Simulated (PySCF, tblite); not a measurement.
# C₂H₁₁GaSSi₂: geometry, infrared bands and NMR shifts

Aim: predict the infrared bands and NMR shifts of C₂H₁₁GaSSi₂ (`[SiH3][CH2][GaH][CH2]S[SiH3]`).

The runs use tblite 0.8.0 and PySCF 2.14.0, with density-fitted response routines of our own; the level of theory stands in each step. All values are computed, except where a source is named. Atoms count from 0, in the outputs and in this text.

### 1 Starting geometry

17 atoms, charge 0, multiplicity 1; geometry from: force field or distance geometry start.

Bonds of the start (Å): Si0–C1 1.85, C1–Ga2 2.15, Ga2–C3 2.00, C3–S4 1.80, S4–Si5 2.13, Si0–H6 1.47, Si0–H7 1.47, Si0–H8 1.48, C1–H9 1.10, C1–H10 1.10, Ga2–H11 1.44, C3–H12 1.08, C3–H13 1.11, Si5–H14 1.46, Si5–H15 1.49, Si5–H16 1.47.

### 2 Relaxing the molecule with GFN2-xTB

Job settings and geometry (Å):

```
{"job": {"kind": "relax", "xc": "GFN2-xTB", "basis": "xTB"}, "charge": 0, "multiplicity": 1}
Si    -3.431400     0.082600    -0.000300
C     -1.917500    -0.483800     0.889800
Ga    -0.560200     0.039800    -0.689600
C      1.052600    -0.983800    -0.100600
S      1.736400     0.193700     1.074500
Si     3.712800     0.832100     0.594200
H     -4.677800    -0.321100     0.677100
H     -3.347700    -0.494300    -1.351900
H     -3.314000     1.549300    -0.111500
H     -1.905600    -1.565900     1.109200
H     -1.741300     0.051300     1.837600
H     -0.576300     1.112500    -1.643400
H      1.523000    -0.994900    -1.071900
H      0.895000    -1.984700     0.343300
H      3.818600     1.249800    -0.800400
H      4.041300     1.956100     1.520600
H      4.685100    -0.226600     0.906600
```

Launch:

```bash
OMP_NUM_THREADS=1 python probes_run.py task.json out
```

The driver reads the jobs from task.json and runs them one after another.

The program printed:

```text
step      E/eV     max force
  0    -482.42840    3.595
  1    -482.70345    2.106
  2    -482.91283    1.148
  3    -482.98315    0.950
  4    -483.06669    1.186
  5    -483.17417    1.333
  6    -483.26088    0.944
  7    -483.31756    0.730
  8    -483.35340    0.744
  9    -483.39228    0.698
 10    -483.43160    0.543
 11    -483.45341    0.277
 12    -483.46629    0.293
 13    -483.47485    0.232
 14    -483.48402    0.234
 15    -483.49395    0.258
 16    -483.50381    0.222
 17    -483.51364    0.294
 18    -483.52348    0.275
 19    -483.53152    0.209
 20    -483.53742    0.163
 21    -483.54277    0.170
 22    -483.54878    0.197
 23    -483.55566    0.201
 24    -483.56146    0.182
 25    -483.56483    0.111
 26    -483.56689    0.101
 27    -483.56885    0.129
 28    -483.57094    0.155
 29    -483.57274    0.123
 30    -483.57401    0.080
 31    -483.57508    0.096
 32    -483.57629    0.106
 33    -483.57754    0.126
 34    -483.57853    0.090
 35    -483.57920    0.061
 36    -483.57968    0.065
 37    -483.58014    0.071
 38    -483.58067    0.082
 39    -483.58125    0.067
 40    -483.58179    0.064
 41    -483.58220    0.061
 42    -483.58248    0.039
 43    -483.58274    0.041
 44    -483.58304    0.042
 45    -483.58334    0.044
 46    -483.58359    0.039
 47    -483.58383    0.039
 48    -483.58414    0.049
 49    -483.58456    0.055
 50    -483.58501    0.065
 51    -483.58533    0.051
 52    -483.58556    0.047
 53    -483.58583    0.068
 54    -483.58626    0.095
 55    -483.58680    0.091
 56    -483.58727    0.070
 57    -483.58759    0.043
 58    -483.58784    0.053
 59    -483.58818    0.080
 60    -483.58873    0.087
 61    -483.58950    0.079
 62    -483.59044    0.073
 63    -483.59130    0.066
 64    -483.59211    0.085
 65    -483.59315    0.092
 66    -483.59445    0.077
 67    -483.59599    0.101
 68    -483.59775    0.114
 69    -483.59965    0.175
 70    -483.60167    0.123
 71    -483.60412    0.160
 72    -483.60754    0.127
 73    -483.61043    0.132
 74    -483.61145    0.111
 75    -483.61331    0.089
 76    -483.61424    0.070
 77    -483.61610    0.111
 78    -483.61717    0.140
 79    -483.61925    0.126
 80    -483.62137    0.103
 81    -483.62282    0.081
 82    -483.62417    0.091
 83    -483.62539    0.098
 84    -483.62686    0.109
 85    -483.62862    0.098
 86    -483.63143    0.105
 87    -483.63341    0.119
 88    -483.63521    0.094
 89    -483.63635    0.096
 90    -483.63750    0.079
 91    -483.63864    0.083
 92    -483.63990    0.057
 93    -483.64080    0.056
 94    -483.64132    0.060
 95    -483.64177    0.044
 96    -483.64227    0.053
 97    -483.64287    0.060
 98    -483.64355    0.053
 99    -483.64411    0.044
100    -483.64441    0.034
101    -483.64460    0.033
102    -483.64485    0.033
103    -483.64527    0.049
104    -483.64592    0.063
105    -483.64662    0.059
106    -483.64716    0.046
107    -483.64755    0.048
108    -483.64800    0.051
109    -483.64866    0.059
110    -483.64952    0.076
111    -483.65045    0.078
112    -483.65126    0.056
113    -483.65182    0.053
114    -483.65223    0.054
115    -483.65264    0.052
116    -483.65312    0.053
117    -483.65375    0.051
118    -483.65438    0.059
119    -483.65479    0.044
120    -483.65496    0.023
121    -483.65503    0.022
122    -483.65510    0.020
123    -483.65525    0.018
124    -483.65533    0.023
125    -483.65538    0.017
126    -483.65541    0.010
127    -483.65543    0.010
128    -483.65546    0.011
129    -483.65548    0.013
130    -483.65550    0.009
```

Along the way: (not every step is listed)

| step | energy from step 0 (eV) | largest force (eV/Å) |
| --- | --- | --- |
| 0 | 0.0000 | 3.5945 |
| 1 | -0.2750 | 2.1060 |
| 2 | -0.4844 | 1.1480 |
| 3 | -0.5548 | 0.9497 |
| 4 | -0.6383 | 1.1864 |
| 5 | -0.7458 | 1.3325 |
| 6 | -0.8325 | 0.9445 |
| 7 | -0.8892 | 0.7300 |
| 8 | -0.9250 | 0.7441 |
| 19 | -1.1031 | 0.2091 |
| 30 | -1.1456 | 0.0804 |
| 41 | -1.1538 | 0.0610 |
| 52 | -1.1572 | 0.0465 |
| 63 | -1.1629 | 0.0662 |
| 74 | -1.1830 | 0.1113 |
| 85 | -1.2002 | 0.0981 |
| 96 | -1.2139 | 0.0531 |
| 107 | -1.2192 | 0.0482 |
| 118 | -1.2260 | 0.0592 |
| 125 | -1.2270 | 0.0175 |
| 126 | -1.2270 | 0.0098 |
| 127 | -1.2270 | 0.0105 |
| 128 | -1.2271 | 0.0114 |
| 129 | -1.2271 | 0.0132 |
| 130 | -1.2271 | 0.0090 |

Close pairs (by a distance rule), those that changed most:

```
   bond  before (Å)  after (Å)  change (Å)
 Ga2–S4       2.900      2.521      -0.379
Ga2–H11       1.436      1.570      +0.134
 C1–Ga2       2.147      2.019      -0.129
  C3–S4       1.799      1.887      +0.089
 Si0–C1       1.845      1.902      +0.057
Si5–H15       1.493      1.454      -0.039
 S4–Si5       2.132      2.157      +0.025
 Ga2–C3       1.999      2.018      +0.019
```

The final coordinates are the input of the step that follows.

### 3 Vibrational analysis with GFN2-xTB

Job settings and geometry (Å):

```
{"job": {"kind": "ir", "xc": "GFN2-xTB", "basis": "xTB"}, "charge": 0, "multiplicity": 1}
Si    -3.379258     0.256359    -0.142954
C     -1.905541    -0.412409     0.856181
Ga    -0.185437    -0.085743    -0.148497
C      1.364287    -1.375980    -0.081897
S      1.821824    -0.256550     1.367008
Si     3.279645     0.989901     0.380931
H     -4.610624     0.096592     0.640894
H     -3.498982    -0.497408    -1.400743
H     -3.175579     1.680337    -0.445406
H     -2.024576    -1.484334     1.048506
H     -1.871453     0.083183     1.832332
H      0.060333     1.212467    -0.995925
H      2.229059    -1.437479    -0.744143
H      1.196247    -2.358688     0.369234
H      2.696582     1.660197    -0.780952
H      3.675494     1.895954     1.446715
H      4.320982     0.045633    -0.017916
```

The program printed:

```text
mode    cm-1     km/mol
  1     -14.7      0.02
  2      49.3      0.32
  3      58.6      1.15
  4      84.0      0.46
  5      99.8      1.42
  6     108.9      2.79
  7     124.4      1.70
  8     173.3     31.30
  9     202.4      2.79
 10     358.5     51.94
 11     444.6      3.96
 12     462.5     14.17
 13     482.7     73.39
 14     485.3    101.96
 15     510.6     36.26
 16     535.8     31.05
 17     573.3     64.39
 18     588.2    200.77
 19     614.2    146.63
 20     632.2     59.48
 21     652.1    145.03
 22     715.3    152.82
 23     737.5     21.57
 24     757.9    370.72
 25     768.5    222.02
 26     775.4    197.78
 27     779.1    165.48
 28     792.2    456.40
 29     930.6     10.00
 30     989.8      5.81
 31    1006.8     94.64
 32    1042.7      1.69
 33    1398.1      1.72
 34    1407.1      5.77
 35    1599.7    397.34
 36    2189.8    251.69
 37    2200.2    285.88
 38    2222.5    357.13
 39    2259.4    196.24
 40    2283.7    153.50
 41    2351.7    197.70
 42    2899.1     28.48
 43    2906.5     14.85
 44    2920.0     15.59
 45    2941.4     31.78
```

Hardware: 1 thread of Arm Neoverse N1, shared host.

Which atoms move in the most intense modes:

| cm⁻¹ | km/mol | atoms |
| --- | --- | --- |
| 588 | 200.8 | C1 26 %, H6 19 %, H7 11 % |
| 758 | 370.7 | H15 33 %, H16 30 %, H14 27 % |
| 768 | 222.0 | H16 44 %, H14 44 % |
| 792 | 456.4 | H6 30 %, H7 23 %, H8 22 %, Si0 16 % |
| 1600 | 397.3 | H11 97 % |
| 2190 | 251.7 | H7 96 % |
| 2200 | 285.9 | H8 95 % |
| 2222 | 357.1 | H6 97 % |

### 4 NMR shieldings: PBE0/pcSseg-1

The job, as its differences from that of step 3:

```diff
@@ -1,2 +1,2 @@
-{"job": {"kind": "ir", "xc": "GFN2-xTB", "basis": "xTB"}, "charge": 0, "multiplicity": 1}
+{"job": {"kind": "nmr", "xc": "PBE0", "basis": "pcSseg-1"}, "charge": 0, "multiplicity": 1}
 Si    -3.379258     0.256359    -0.142954
```

With the program's defaults for keys left out, this is: GIAO PBE0/pcSseg-1 NMR shielding, non-relativistic, gas phase.

The program printed:

```text
coarse grid: 64112 points
cycle   1  E = -2983.7670241295  dE = -4.437e-01  |g| = 1.005e+00  |ddm| = 3.791e+00
cycle   2  E = -2983.6987990867  dE =  6.823e-02  |g| = 1.183e+00  |ddm| = 1.181e+00
cycle   3  E = -2983.8634180501  dE = -1.646e-01  |g| = 8.839e-02  |ddm| = 7.755e-01
cycle   4  E = -2983.8648450396  dE = -1.427e-03  |g| = 3.002e-02  |ddm| = 1.103e-01
cycle   5  E = -2983.8650763601  dE = -2.313e-04  |g| = 7.327e-03  |ddm| = 3.472e-02
cycle   6  E = -2983.8650878191  dE = -1.146e-05  |g| = 1.346e-03  |ddm| = 7.622e-03
cycle   7  E = -2983.8650883450  dE = -5.259e-07  |g| = 4.118e-04  |ddm| = 2.422e-03
final grid: 130400 points
cycle   8  E = -2983.8651204939  dE = -1.998e-08  |g| = 5.622e-04  |ddm| = 2.162e-03
cycle   9  E = -2983.8651204101  dE =  8.382e-08  |g| = 8.226e-04  |ddm| = 1.543e-03
cycle  10  E = -2983.8651205812  dE = -1.711e-07  |g| = 6.902e-05  |ddm| = 8.557e-04
cycle  11  E = -2983.8651205824  dE = -1.277e-09  |g| = 1.308e-05  |ddm| = 9.087e-05
cycle  12  E = -2983.8651205825  dE = -3.638e-11  |g| = 3.751e-06  |ddm| = 1.416e-05
converged SCF energy = -2983.8651205825

GIAO shielding tensors (ppm)
atom      isotropic    diamagn.    paramagn.     s11        s22        s33       span
  0 Si     421.864     878.348    -456.484    393.228    405.009    467.354     74.126
  1 C      198.564     257.061     -58.497    185.143    200.272    210.277     25.133
  2 Ga    1468.943    2639.789   -1170.846   1218.331   1338.966   1849.531    631.199
  3 C      168.860     259.028     -90.167    147.260    167.383    191.938     44.678
  4 S      823.813    1059.900    -236.087    673.282    843.373    954.784    281.501
  5 Si     390.780     879.806    -489.026    340.370    378.289    453.681    113.311
  6 H       27.383      27.401      -0.018     23.503     24.835     33.812     10.310
  7 H       27.752      28.527      -0.774     23.918     26.164     33.174      9.256
  8 H       27.524      28.537      -1.013     23.678     26.491     32.403      8.726
  9 H       31.912      31.763       0.150     25.435     30.076     40.226     14.791
 10 H       31.516      31.836      -0.319     24.927     30.374     39.248     14.321
 11 H       27.037      30.752      -3.715     19.065     24.040     38.007     18.942
 12 H       30.025      33.795      -3.769     23.976     27.990     38.110     14.134
 13 H       29.518      33.000      -3.482     24.517     25.601     38.437     13.921
 14 H       27.174      29.355      -2.180     21.990     27.408     32.126     10.136
 15 H       27.053      28.735      -1.682     22.946     24.139     34.073     11.127
 16 H       27.170      28.902      -1.732     22.720     25.097     33.693     10.973
```

Wall time 68 s (1 thread of Arm Neoverse N1, shared host); peak memory 0.87 GiB.

The references, computed at this level on geometries of the same kind, shield at (ppm): 1H TMS 31.72, 13C TMS 186.9, 29Si TMS 349.2, 33S CS2 504. Their shielding less the atom's gives the shift. The references are single molecules in the gas phase. Atoms listed in one row are averaged.

| atoms | environment | σ (ppm) | δ (ppm) |
| --- | --- | --- | --- |
| C3 | sp3 CH2 bonded to Ga and S | 168.9 | 18.1 |
| C1 | sp3 CH2 bonded to Ga and Si | 198.6 | -11.6 |
| H11 |  | 27.04 | 4.68 |
| H14, H15, H16 | hydrogen on a silicon bonded to S | 27.13 | 4.58 |
| H6, H7, H8 | hydrogen on a silicon bonded to C | 27.55 | 4.16 |
| H12, H13 | hydrogen on an sp3 CH2 bonded to Ga and S | 29.77 | 1.95 |
| H9, H10 | hydrogen on an sp3 CH2 bonded to Ga and Si | 31.71 | 0.00 |
| Si5 | silicon bonded to S, 3 H | 390.8 | -41.6 |
| Si0 | silicon bonded to C, 3 H | 421.9 | -72.7 |
| Ga2 |  | 1469 | – |
| S4 |  | 824 | -320 |

Charges from the same density, by scheme (e):

| atoms | Mulliken | IAO | Hirshfeld | ESP fit |
| --- | --- | --- | --- | --- |
| Si0 | 0.49 | 0.60 | 0.29 | 0.38 |
| C1 | -0.90 | -0.81 | -0.28 | -0.42 |
| Ga2 | 0.72 | 0.53 | 0.34 | 0.53 |
| C3 | -0.64 | -0.60 | -0.19 | -0.59 |
| S4 | -0.32 | -0.09 | -0.04 | -0.20 |
| Si5 | 0.47 | 0.56 | 0.31 | 0.31 |

Mayer bond orders: Si0–C1 0.93, C1–Ga2 0.87, Ga2–C3 0.69, C3–S4 0.90, S4–Si5 0.88.

### 5 Outcome

| quantity | value |
| --- | --- |
| strongest single infrared mode (GFN2-xTB) | 792 cm⁻¹, 456 km/mol |
| zero-point energy (GFN2-xTB) | 65.9 kcal/mol |
| 13C shifts against TMS (PBE0/pcSseg-1) | 18.1, -11.6 ppm |
| 1H shifts against TMS (PBE0/pcSseg-1, means over atoms taken as alike) | 4.68, 4.58, 4.16, 1.95, 0.00 ppm |
| 29Si shifts against TMS (PBE0/pcSseg-1) | -41.6, -72.7 ppm |
| 33S shifts against CS2 (PBE0/pcSseg-1) | -320 ppm |
| shieldings of Ga (PBE0/pcSseg-1) | Ga2 1468.9 ppm |

Over 130 steps the energy fell by 1.227 eV; of the close pairs, Ga2–S4 changed most, 2.900 to 2.521 Å. The lowest mode is slightly imaginary (15i cm⁻¹), a soft motion within the noise of the Hessian, so the minimum is not strictly shown. The strongest single mode, at 792 cm⁻¹, is spread over several atoms, H6, H7, H8, Si0 among them. Unscaled tight-binding wavenumbers are off by several per cent, some by more. Its intensities can rank the bands wrongly. At PBE0/pcSseg-1: The widest tensor belongs to Ga2: span 631 ppm, with a paramagnetic part of -1171 ppm. Spin-orbit coupling is left out, which matters for shieldings and couplings at and beside the heavy atoms.
